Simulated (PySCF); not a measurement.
# C2H5GeNO2: core binding energies at several levels of theory

How much do the core binding energies of C2H5GeNO2 (`O=CC(=O)[NH][GeH3]`) depend on the level of theory, and what does each level cost?

Computed with PySCF 2.14.0, with density-fitted response routines of our own, on a single molecule in the gas phase. Atoms are numbered from 0 throughout.

## 1. The molecule as given

11 atoms, charge 0, multiplicity 1; geometry from: GFN2-xTB. The atoms were then displaced at random by about 0.01 Å, so the start is not that level's minimum.

Bonds of the start (Å): O0–C1 1.20, C1–C2 1.53, C2–O3 1.20, C2–N4 1.33, N4–Ge5 1.85, C1–H6 1.11, N4–H7 1.02, Ge5–H8 1.50, Ge5–H9 1.50, Ge5–H10 1.49.

## 2. Optimising the geometry at PBE0-D3(BJ)/def2-SVP

The job: settings as JSON, then the geometry in Å.

```
{"job": {"xc": "PBE0", "basis": "def2-SVP", "d3": "d3bj", "grid": 1, "shake": 0.01, "kind": "geom"}, "charge": 0, "multiplicity": 1}
O      2.661590     0.458100    -0.661360
C      2.177150     0.047180     0.353680
C      0.676090    -0.129980     0.578030
O      0.275290    -0.566750     1.626740
N     -0.118250     0.215020    -0.425530
Ge    -1.896450    -0.055200     0.026600
H      2.814710    -0.253750     1.215070
H      0.320820     0.587380    -1.264680
H     -2.195750     0.804780     1.223530
H     -2.059310    -1.517800     0.295000
H     -2.617770     0.385200    -1.197820
```

Run with:

```sh
OMP_NUM_THREADS=1 python probes_run.py task.json out
```

The driver reads the jobs from task.json and runs them one after another.

Log:

```text
step   0  E = -2360.38178205  max force = 0.027110
step   1  E = -2360.38666160  max force = 0.006563
step   2  E = -2360.38707621  max force = 0.005981
step   3  E = -2360.38715032  max force = 0.001189
step   4  E = -2360.38716832  max force = 0.001065
step   5  E = -2360.38717368  max force = 0.001218
step   6  E = -2360.38717740  max force = 0.001244
step   7  E = -2360.38718339  max force = 0.000885
step   8  E = -2360.38718749  max force = 0.000606
step   9  E = -2360.38718393  max force = 0.000950
step  10  E = -2360.38719552  max force = 0.000636
step  11  E = -2360.38720492  max force = 0.000471
step  12  E = -2360.38720871  max force = 0.000396
optimisation converged
```

Run time: 98 s. Hardware: 1 thread of Arm Neoverse V1, shared host; peak memory 0.52 GiB.

Relaxation path:

```tsv
step	energy from step 0 (eV)	largest force component (eV/Å)
0	0.0000	1.3941
1	-0.1328	0.3375
2	-0.1441	0.3076
3	-0.1461	0.0611
4	-0.1466	0.0548
5	-0.1467	0.0626
6	-0.1468	0.0640
7	-0.1470	0.0455
8	-0.1471	0.0312
9	-0.1470	0.0489
10	-0.1473	0.0327
11	-0.1476	0.0242
12	-0.1477	0.0204
```

Distances of close pairs at the start and the end, largest changes first:

```tsv
bond	before (Å)	after (Å)	change (Å)
Ge5–H10	1.488	1.535	+0.048
Ge5–H9	1.496	1.532	+0.036
Ge5–H8	1.504	1.531	+0.028
C2–N4	1.326	1.347	+0.021
C2–O3	1.205	1.217	+0.012
N4–Ge5	1.855	1.867	+0.012
O0–C1	1.197	1.201	+0.003
C1–H6	1.113	1.116	+0.003
```

The next job starts from the end point, and lists it.

```tsv
at the end point	value
point group (found at 0.08 Å tolerance)	Cs
rotational constants (GHz, main isotopes)	6.145, 1.103, 0.947
dipole moment (D)	1.98
```

## 3. Core holes by ΔSCF: SCAN, X2C

The job: settings as JSON, then the geometry in Å.

```
{"job": {"kind": "xps"}, "charge": 0, "multiplicity": 1}
O      2.567501     0.222008    -0.420192
C      2.177887    -0.159924     0.649402
C      0.697041    -0.338101     0.979311
O      0.358052    -0.737190     2.077966
N     -0.139019    -0.021500    -0.028090
Ge    -1.982766    -0.206421     0.199562
H      2.853577    -0.420482     1.498665
H      0.311097     0.283256    -0.887660
H     -2.426871     0.702716     1.349206
H     -2.296982    -1.679611     0.479380
H     -2.568386     0.251242    -1.144017
```

Method: delta-SCF UKS SCAN, pcX-2 on the ionised atom, pcseg-1 elsewhere, spin-free X2C.

Log:

```text
ground state, core basis on atom 0 (O), 153 functions
  cycle   1  E = -2378.19819980  |g| = 1.06e+00
  cycle   2  E = -2376.93107569  |g| = 2.68e+00
  cycle   3  E = -2378.39367566  |g| = 2.88e-01
  cycle   4  E = -2378.39982935  |g| = 2.44e-01
  cycle   5  E = -2378.41097695  |g| = 9.27e-02
  cycle   6  E = -2378.41278877  |g| = 2.54e-02
  cycle   7  E = -2378.41289819  |g| = 9.19e-03
  cycle   8  E = -2378.41291810  |g| = 1.38e-03
  cycle   9  E = -2378.41291729  |g| = 4.39e-04
  E(ground) = -2378.55761840 Eh
hole in O 1s of atom 0
  cycle   1  E = -2357.77480259  |g| = 2.22e+00
  cycle   2  E = -2356.12169764  |g| = 2.57e+00
  cycle   3  E = -2358.14903389  |g| = 9.30e-01
  cycle   4  E = -2357.26101902  |g| = 1.39e+00
  cycle   5  E = -2358.37153708  |g| = 6.98e-01
  cycle   6  E = -2358.55350278  |g| = 3.02e-01
  cycle   7  E = -2358.59644661  |g| = 1.36e-01
  cycle   8  E = -2358.60210696  |g| = 6.47e-02
  cycle   9  E = -2358.60487256  |g| = 4.26e-02
  cycle  10  E = -2358.60623001  |g| = 8.37e-03
[... 30 cycles left out ...]
  cycle  41  E = -2358.60583430  |g| = 3.81e-03
  cycle  42  E = -2358.60575615  |g| = 6.73e-03
  cycle  43  E = -2358.60581207  |g| = 4.92e-03
  cycle  44  E = -2358.60580487  |g| = 5.20e-03
  cycle  45  E = -2358.60582742  |g| = 4.58e-03
  cycle  46  E = -2358.60583639  |g| = 4.34e-03
  cycle  47  E = -2358.60585231  |g| = 3.60e-03
  cycle  48  E = -2358.60585581  |g| = 3.51e-03
  cycle  49  E = -2358.60589525  |g| = 4.66e-03
  cycle  50  E = -2358.60588113  |g| = 4.34e-03
hole again with damping 0.5
  cycle   1  E = -2357.77480259  |g| = 2.22e+00
  cycle   2  E = -2356.12169764  |g| = 2.57e+00
  cycle   3  E = -2357.99627763  |g| = 1.10e+00
  cycle   4  E = -2357.24270294  |g| = 1.39e+00
  cycle   5  E = -2357.56434483  |g| = 1.51e+00
  cycle   6  E = -2347.70785831  |g| = 3.64e+00
  cycle   7  E = -2358.47303245  |g| = 5.13e-01
  cycle   8  E = -2357.97151503  |g| = 8.81e-01
  cycle   9  E = -2358.53170677  |g| = 3.89e-01
  cycle  10  E = -2358.59889317  |g| = 8.46e-02
[... 60 cycles left out ...]
  cycle  71  E = -2358.60587857  |g| = 7.99e-03
  cycle  72  E = -2358.60581213  |g| = 7.30e-03
  cycle  73  E = -2358.60585772  |g| = 7.17e-03
  cycle  74  E = -2358.60587700  |g| = 7.67e-03
  cycle  75  E = -2358.60592773  |g| = 1.57e-02
  cycle  76  E = -2358.60586395  |g| = 9.12e-03
  cycle  77  E = -2358.60587370  |g| = 8.48e-03
  cycle  78  E = -2358.60588985  |g| = 8.71e-03
  cycle  79  E = -2358.60588759  |g| = 9.11e-03
  cycle  80  E = -2358.60588311  |g| = 8.75e-03
hole again, all orbitals by overlap
  cycle   1  E = -2357.77480259  |g| = 2.22e+00
  cycle   2  E = -2356.88516468  |g| = 2.40e+00
  cycle   3  E = -2358.32675612  |g| = 8.03e-01
  cycle   4  E = -2358.38342077  |g| = 6.13e-01
  cycle   5  E = -2358.48435665  |g| = 4.74e-01
  cycle   6  E = -2357.86398829  |g| = 1.18e+00
  cycle   7  E = -2358.44262505  |g| = 4.82e-01
  cycle   8  E = -2358.59381640  |g| = 1.50e-01
  cycle   9  E = -2358.60338921  |g| = 7.05e-02
  cycle  10  E = -2358.60520470  |g| = 3.17e-02
[... 60 cycles left out ...]
  cycle  71  E = -2358.60589383  |g| = 6.13e-03
  cycle  72  E = -2358.60588123  |g| = 6.26e-03
  cycle  73  E = -2358.60588074  |g| = 6.31e-03
  cycle  74  E = -2358.60591616  |g| = 6.68e-03
  cycle  75  E = -2358.60576520  |g| = 7.55e-03
  cycle  76  E = -2358.60582834  |g| = 1.73e-02
  cycle  77  E = -2358.60585310  |g| = 1.46e-02
  cycle  78  E = -2358.60585742  |g| = 1.52e-02
  cycle  79  E = -2358.60584217  |g| = 1.58e-02
  cycle  80  E = -2358.60584306  |g| = 1.58e-02
  E(ion) = -2358.75140658 Eh   <S^2> = 0.8135   hole on atom = 1.000   binding energy = 538.954 eV
ground state, core basis on atom 1 (C), 153 functions
  cycle   1  E = -2378.38892435  |g| = 8.26e-02
  cycle   2  E = -2378.38491752  |g| = 1.55e-01
  cycle   3  E = -2378.38942660  |g| = 3.30e-02
  cycle   4  E = -2378.38962053  |g| = 1.17e-02
  cycle   5  E = -2378.38964300  |g| = 5.50e-03
  cycle   6  E = -2378.38964989  |g| = 6.24e-04
  cycle   7  E = -2378.38964871  |g| = 1.71e-04
  E(ground) = -2378.53673029 Eh
hole in C 1s of atom 1
  cycle   1  E = -2367.02906476  |g| = 1.50e+00
  cycle   2  E = -2364.53503121  |g| = 2.49e+00
  cycle   3  E = -2367.21093254  |g| = 8.49e-01
  cycle   4  E = -2366.13173235  |g| = 1.45e+00
  cycle   5  E = -2367.41452608  |g| = 5.98e-01
  cycle   6  E = -2367.52829352  |g| = 3.04e-01
  cycle   7  E = -2367.47955722  |g| = 4.19e-01
  cycle   8  E = -2367.56936430  |g| = 1.31e-01
  cycle   9  E = -2367.44090076  |g| = 4.17e-01
  cycle  10  E = -2367.50724212  |g| = 3.20e-01
[... 6 cycles left out ...]
  cycle  17  E = -2367.58249233  |g| = 4.48e-02
  cycle  18  E = -2367.58200823  |g| = 5.26e-02
  cycle  19  E = -2367.58231966  |g| = 4.70e-02
  cycle  20  E = -2367.58228253  |g| = 4.75e-02
  cycle  21  E = -2367.58380596  |g| = 7.96e-03
  cycle  22  E = -2367.58384823  |g| = 1.93e-03
  cycle  23  E = -2367.58384996  |g| = 9.54e-04
  cycle  24  E = -2367.58384906  |g| = 1.38e-03
  cycle  25  E = -2367.58385183  |g| = 5.08e-04
  cycle  26  E = -2367.58385182  |g| = 2.19e-04
  E(ion) = -2367.72915208 Eh   <S^2> = 1.0422   hole on atom = 1.000   binding energy = 294.089 eV
ground state, core basis on atom 2 (C), 153 functions
  cycle   1  E = -2378.39088306  |g| = 6.02e-02
  cycle   2  E = -2378.39060044  |g| = 4.35e-02
  cycle   3  E = -2378.39037328  |g| = 5.50e-02
  cycle   4  E = -2378.39098670  |g| = 6.26e-03
  cycle   5  E = -2378.39099221  |g| = 2.89e-03
  cycle   6  E = -2378.39099405  |g| = 7.60e-04
  cycle   7  E = -2378.39099479  |g| = 2.00e-04
  E(ground) = -2378.53789383 Eh
hole in C 1s of atom 2
  cycle   1  E = -2367.03058169  |g| = 1.51e+00
  cycle   2  E = -2364.42495123  |g| = 2.65e+00
  cycle   3  E = -2367.29644878  |g| = 7.53e-01
  cycle   4  E = -2367.25789688  |g| = 8.80e-01
  cycle   5  E = -2367.54793650  |g| = 2.97e-01
  cycle   6  E = -2367.55692204  |g| = 2.57e-01
  cycle   7  E = -2367.58789192  |g| = 4.83e-02
  cycle   8  E = -2367.58878730  |g| = 2.00e-02
  cycle   9  E = -2367.58894536  |g| = 4.94e-03
  cycle  10  E = -2367.58896273  |g| = 2.15e-03
  cycle  11  E = -2367.58897120  |g| = 1.36e-03
  cycle  12  E = -2367.58897812  |g| = 8.89e-04
  cycle  13  E = -2367.58898170  |g| = 5.43e-04
  cycle  14  E = -2367.58898439  |g| = 2.83e-04
  E(ion) = -2367.73451963 Eh   <S^2> = 0.7815   hole on atom = 1.000   binding energy = 293.975 eV
ground state, core basis on atom 3 (O), 153 functions
  cycle   1  E = -2378.41268786  |g| = 1.00e-01
  cycle   2  E = -2378.40979096  |g| = 1.27e-01
  cycle   3  E = -2378.41152877  |g| = 8.71e-02
  cycle   4  E = -2378.41305563  |g| = 9.19e-03
  cycle   5  E = -2378.41307712  |g| = 1.95e-03
  cycle   6  E = -2378.41307435  |g| = 9.54e-04
  cycle   7  E = -2378.41307516  |g| = 3.72e-04
  E(ground) = -2378.55741313 Eh
hole in O 1s of atom 3
  cycle   1  E = -2357.81921057  |g| = 2.23e+00
  cycle   2  E = -2357.10798063  |g| = 2.33e+00
  cycle   3  E = -2358.38402564  |g| = 7.92e-01
  cycle   4  E = -2358.42685437  |g| = 7.23e-01
  cycle   5  E = -2358.65585367  |g| = 1.10e-01
  cycle   6  E = -2358.65523768  |g| = 1.11e-01
  cycle   7  E = -2358.66049798  |g| = 2.32e-02
  cycle   8  E = -2358.66076435  |g| = 4.28e-03
  cycle   9  E = -2358.66077616  |g| = 1.94e-03
  cycle  10  E = -2358.66077837  |g| = 1.03e-03
  cycle  11  E = -2358.66078011  |g| = 5.67e-04
  cycle  12  E = -2358.66078259  |g| = 2.77e-04
  E(ion) = -2358.80624257 Eh   <S^2> = 0.7669   hole on atom = 1.000   binding energy = 537.457 eV
ground state, core basis on atom 4 (N), 153 functions
  cycle   1  E = -2378.39922155  |g| = 1.01e-01
  cycle   2  E = -2378.39235168  |g| = 1.95e-01
  cycle   3  E = -2378.39971966  |g| = 4.93e-02
  cycle   4  E = -2378.40013001  |g| = 2.41e-02
  cycle   5  E = -2378.40025055  |g| = 3.03e-03
  cycle   6  E = -2378.40025187  |g| = 1.37e-03
  cycle   7  E = -2378.40024956  |g| = 2.95e-04
  E(ground) = -2378.54491077 Eh
hole in N 1s of atom 4
  cycle   1  E = -2362.77847701  |g| = 1.87e+00
  cycle   2  E = -2361.34582265  |g| = 2.54e+00
  cycle   3  E = -2363.19075180  |g| = 8.65e-01
  cycle   4  E = -2363.29439043  |g| = 7.13e-01
  cycle   5  E = -2363.49055046  |g| = 1.25e-01
  cycle   6  E = -2363.49538644  |g| = 7.26e-02
  cycle   7  E = -2363.49705046  |g| = 3.61e-02
  cycle   8  E = -2363.49759644  |g| = 5.51e-03
  cycle   9  E = -2363.49761105  |g| = 1.52e-03
  cycle  10  E = -2363.49761487  |g| = 8.28e-04
  cycle  11  E = -2363.49761546  |g| = 2.96e-04
  E(ion) = -2363.64093375 Eh   <S^2> = 0.7669   hole on atom = 1.000   binding energy = 405.558 eV
```

Run time: 1.7 min. Hardware: 1 thread of Arm Neoverse V1, shared host; peak memory 0.52 GiB.

Why it failed: The run did not converge. Numbers from the part that failed are no properties of the molecule.

## 4. X-ray photoelectron lines: B3LYP, X2C

Same as in step 3 but for these lines:

```diff
@@ -1,2 +1,2 @@
-{"job": {"kind": "xps"}, "charge": 0, "multiplicity": 1}
+{"job": {"kind": "xps", "xc": "B3LYP"}, "charge": 0, "multiplicity": 1}
 O      2.567501     0.222008    -0.420192
```

With the program's defaults for keys left out, this is: delta-SCF UKS B3LYP, pcX-2 on the ionised atom, pcseg-1 elsewhere, spin-free X2C.

Log:

```text
ground state, core basis on atom 0 (O), 153 functions
  cycle   1  E = -2378.37745297  |g| = 1.12e+00
  cycle   2  E = -2377.29276821  |g| = 2.60e+00
  cycle   3  E = -2378.61145431  |g| = 2.11e-01
  cycle   4  E = -2378.61439952  |g| = 1.83e-01
  cycle   5  E = -2378.62076273  |g| = 5.50e-02
  cycle   6  E = -2378.62137680  |g| = 1.40e-02
  cycle   7  E = -2378.62140914  |g| = 4.80e-03
  cycle   8  E = -2378.62141550  |g| = 9.53e-04
  cycle   9  E = -2378.62141297  |g| = 2.74e-04
  E(ground) = -2378.62529355 Eh
hole in O 1s of atom 0
  cycle   1  E = -2357.99487017  |g| = 2.23e+00
  cycle   2  E = -2356.55074320  |g| = 2.48e+00
  cycle   3  E = -2358.47030381  |g| = 8.11e-01
  cycle   4  E = -2358.68747960  |g| = 5.65e-01
  cycle   5  E = -2358.70450044  |g| = 4.88e-01
  cycle   6  E = -2358.81214466  |g| = 1.19e-01
  cycle   7  E = -2358.81823157  |g| = 4.17e-02
  cycle   8  E = -2358.81904503  |g| = 8.17e-03
  cycle   9  E = -2358.81907856  |g| = 4.04e-03
  cycle  10  E = -2358.81908971  |g| = 2.12e-03
[... 30 cycles left out ...]
  cycle  41  E = -2358.81858981  |g| = 1.29e-02
  cycle  42  E = -2358.81823121  |g| = 1.92e-02
  cycle  43  E = -2358.81880453  |g| = 7.92e-03
  cycle  44  E = -2358.81902614  |g| = 7.72e-03
  cycle  45  E = -2358.81903079  |g| = 8.75e-03
  cycle  46  E = -2358.81903095  |g| = 8.33e-03
  cycle  47  E = -2358.81903250  |g| = 8.44e-03
  cycle  48  E = -2358.81900492  |g| = 5.75e-03
  cycle  49  E = -2358.81890549  |g| = 5.88e-03
  cycle  50  E = -2358.81898386  |g| = 6.01e-03
hole again with damping 0.5
  cycle   1  E = -2357.99487017  |g| = 2.23e+00
  cycle   2  E = -2356.55074320  |g| = 2.48e+00
  cycle   3  E = -2358.38792308  |g| = 9.24e-01
  cycle   4  E = -2358.75733773  |g| = 3.81e-01
  cycle   5  E = -2358.76836619  |g| = 3.49e-01
  cycle   6  E = -2357.03394279  |g| = 1.64e+00
  cycle   7  E = -2358.78884593  |g| = 2.35e-01
  cycle   8  E = -2358.81371479  |g| = 1.03e-01
  cycle   9  E = -2358.81778775  |g| = 5.48e-02
  cycle  10  E = -2358.81901846  |g| = 1.46e-02
[... 60 cycles left out ...]
  cycle  71  E = -2358.81870822  |g| = 1.26e-02
  cycle  72  E = -2358.81883832  |g| = 9.06e-03
  cycle  73  E = -2358.81904067  |g| = 4.13e-03
  cycle  74  E = -2358.81901538  |g| = 3.86e-03
  cycle  75  E = -2358.81862298  |g| = 1.45e-02
  cycle  76  E = -2358.81890994  |g| = 6.10e-03
  cycle  77  E = -2358.81873697  |g| = 1.15e-02
  cycle  78  E = -2358.81894097  |g| = 5.33e-03
  cycle  79  E = -2358.81887664  |g| = 8.17e-03
  cycle  80  E = -2358.81887087  |g| = 8.30e-03
hole again, all orbitals by overlap
  cycle   1  E = -2357.99487017  |g| = 2.23e+00
  cycle   2  E = -2357.42685346  |g| = 2.27e+00
  cycle   3  E = -2358.72349528  |g| = 4.88e-01
  cycle   4  E = -2358.80479461  |g| = 1.95e-01
  cycle   5  E = -2358.81455653  |g| = 1.07e-01
  cycle   6  E = -2358.77896320  |g| = 3.08e-01
  cycle   7  E = -2358.81804924  |g| = 4.81e-02
  cycle   8  E = -2358.81905246  |g| = 9.83e-03
  cycle   9  E = -2358.81909684  |g| = 3.56e-03
  cycle  10  E = -2358.81910894  |g| = 1.19e-03
[... 60 cycles left out ...]
  cycle  71  E = -2358.81900842  |g| = 3.45e-03
  cycle  72  E = -2358.81898934  |g| = 1.17e-03
  cycle  73  E = -2358.81897524  |g| = 8.48e-04
  cycle  74  E = -2358.81897565  |g| = 8.35e-04
  cycle  75  E = -2358.81899854  |g| = 8.79e-04
  cycle  76  E = -2358.81903865  |g| = 1.13e-03
  cycle  77  E = -2358.81824227  |g| = 2.05e-02
  cycle  78  E = -2358.81853156  |g| = 1.58e-02
  cycle  79  E = -2358.81867750  |g| = 1.15e-02
  cycle  80  E = -2358.81671241  |g| = 3.98e-02
  E(ion) = -2358.82057874 Eh   <S^2> = 0.9302   hole on atom = 1.000   binding energy = 538.914 eV
ground state, core basis on atom 1 (C), 153 functions
  cycle   1  E = -2378.59831151  |g| = 6.96e-02
  cycle   2  E = -2378.59599047  |g| = 1.24e-01
  cycle   3  E = -2378.59885228  |g| = 1.62e-02
  cycle   4  E = -2378.59889626  |g| = 4.01e-03
  cycle   5  E = -2378.59890000  |g| = 1.64e-03
  cycle   6  E = -2378.59889926  |g| = 2.46e-04
  E(ground) = -2378.60259992 Eh
hole in C 1s of atom 1
  cycle   1  E = -2367.24173968  |g| = 1.50e+00
  cycle   2  E = -2364.99632626  |g| = 2.38e+00
  cycle   3  E = -2367.48567119  |g| = 7.64e-01
  cycle   4  E = -2367.59260385  |g| = 6.79e-01
  cycle   5  E = -2367.74399919  |g| = 2.90e-01
  cycle   6  E = -2367.77002917  |g| = 1.60e-01
  cycle   7  E = -2367.78073775  |g| = 5.25e-02
  cycle   8  E = -2367.78175231  |g| = 1.55e-02
  cycle   9  E = -2367.78188725  |g| = 7.06e-03
  cycle  10  E = -2367.78194321  |g| = 3.55e-03
  cycle  11  E = -2367.78197373  |g| = 1.73e-03
  cycle  12  E = -2367.78198508  |g| = 1.59e-03
  cycle  13  E = -2367.78198650  |g| = 9.62e-04
  cycle  14  E = -2367.78198844  |g| = 1.41e-04
  E(ion) = -2367.78569377 Eh   <S^2> = 0.7825   hole on atom = 1.000   binding energy = 294.343 eV
ground state, core basis on atom 2 (C), 153 functions
  cycle   1  E = -2378.59952136  |g| = 4.85e-02
  cycle   2  E = -2378.59940244  |g| = 3.70e-02
  cycle   3  E = -2378.59956994  |g| = 2.36e-02
  cycle   4  E = -2378.59964988  |g| = 1.09e-02
  cycle   5  E = -2378.59967300  |g| = 1.40e-03
  cycle   6  E = -2378.59967481  |g| = 1.99e-04
  E(ground) = -2378.60348522 Eh
hole in C 1s of atom 2
  cycle   1  E = -2367.24265639  |g| = 1.52e+00
  cycle   2  E = -2365.16273350  |g| = 2.48e+00
  cycle   3  E = -2367.59779721  |g| = 6.18e-01
  cycle   4  E = -2367.60120172  |g| = 6.89e-01
  cycle   5  E = -2367.77559199  |g| = 1.88e-01
  cycle   6  E = -2367.78237896  |g| = 1.42e-01
  cycle   7  E = -2367.79095801  |g| = 2.24e-02
  cycle   8  E = -2367.79112634  |g| = 8.63e-03
  cycle   9  E = -2367.79115634  |g| = 2.05e-03
  cycle  10  E = -2367.79115964  |g| = 7.69e-04
  cycle  11  E = -2367.79116135  |g| = 3.09e-04
  E(ion) = -2367.79494444 Eh   <S^2> = 0.7642   hole on atom = 1.000   binding energy = 294.115 eV
ground state, core basis on atom 3 (O), 153 functions
  cycle   1  E = -2378.62121205  |g| = 7.29e-02
  cycle   2  E = -2378.62015061  |g| = 8.48e-02
  cycle   3  E = -2378.62105567  |g| = 4.63e-02
  cycle   4  E = -2378.62143685  |g| = 8.85e-03
  cycle   5  E = -2378.62145512  |g| = 8.05e-04
  cycle   6  E = -2378.62145548  |g| = 4.45e-04
  E(ground) = -2378.62538218 Eh
hole in O 1s of atom 3
  cycle   1  E = -2358.04127966  |g| = 2.24e+00
  cycle   2  E = -2357.51283540  |g| = 2.27e+00
  cycle   3  E = -2358.71686486  |g| = 6.24e-01
  cycle   4  E = -2358.73605456  |g| = 5.72e-01
  cycle   5  E = -2358.87587933  |g| = 6.22e-02
  cycle   6  E = -2358.87644069  |g| = 4.87e-02
  cycle   7  E = -2358.87736466  |g| = 1.24e-02
  cycle   8  E = -2358.87743270  |g| = 1.56e-03
  cycle   9  E = -2358.87743139  |g| = 7.09e-04
  cycle  10  E = -2358.87743090  |g| = 3.26e-04
  E(ion) = -2358.88135863 Eh   <S^2> = 0.7583   hole on atom = 1.000   binding energy = 537.262 eV
ground state, core basis on atom 4 (N), 153 functions
  cycle   1  E = -2378.60742734  |g| = 6.83e-02
  cycle   2  E = -2378.60546818  |g| = 1.09e-01
  cycle   3  E = -2378.60768593  |g| = 2.83e-02
  cycle   4  E = -2378.60784008  |g| = 4.96e-03
  cycle   5  E = -2378.60784539  |g| = 1.08e-03
  cycle   6  E = -2378.60784342  |g| = 3.35e-04
  E(ground) = -2378.61150350 Eh
hole in N 1s of atom 4
  cycle   1  E = -2362.99765940  |g| = 1.88e+00
  cycle   2  E = -2361.98579589  |g| = 2.35e+00
  cycle   3  E = -2363.53065687  |g| = 6.79e-01
  cycle   4  E = -2363.58319312  |g| = 5.75e-01
  cycle   5  E = -2363.70651788  |g| = 7.15e-02
  cycle   6  E = -2363.70823303  |g| = 3.32e-02
  cycle   7  E = -2363.70857825  |g| = 1.55e-02
  cycle   8  E = -2363.70867476  |g| = 2.32e-03
  cycle   9  E = -2363.70867525  |g| = 5.64e-04
  cycle  10  E = -2363.70867786  |g| = 3.21e-04
  E(ion) = -2363.71228998 Eh   <S^2> = 0.7594   hole on atom = 1.000   binding energy = 405.428 eV
```

It took 2.7 min on 1 thread of Arm Neoverse V1, shared host; peak memory 0.61 GiB.

**What went wrong.** The run did not converge. Numbers from the part that failed are no properties of the molecule.

(Part 1 of 4 ends here.)
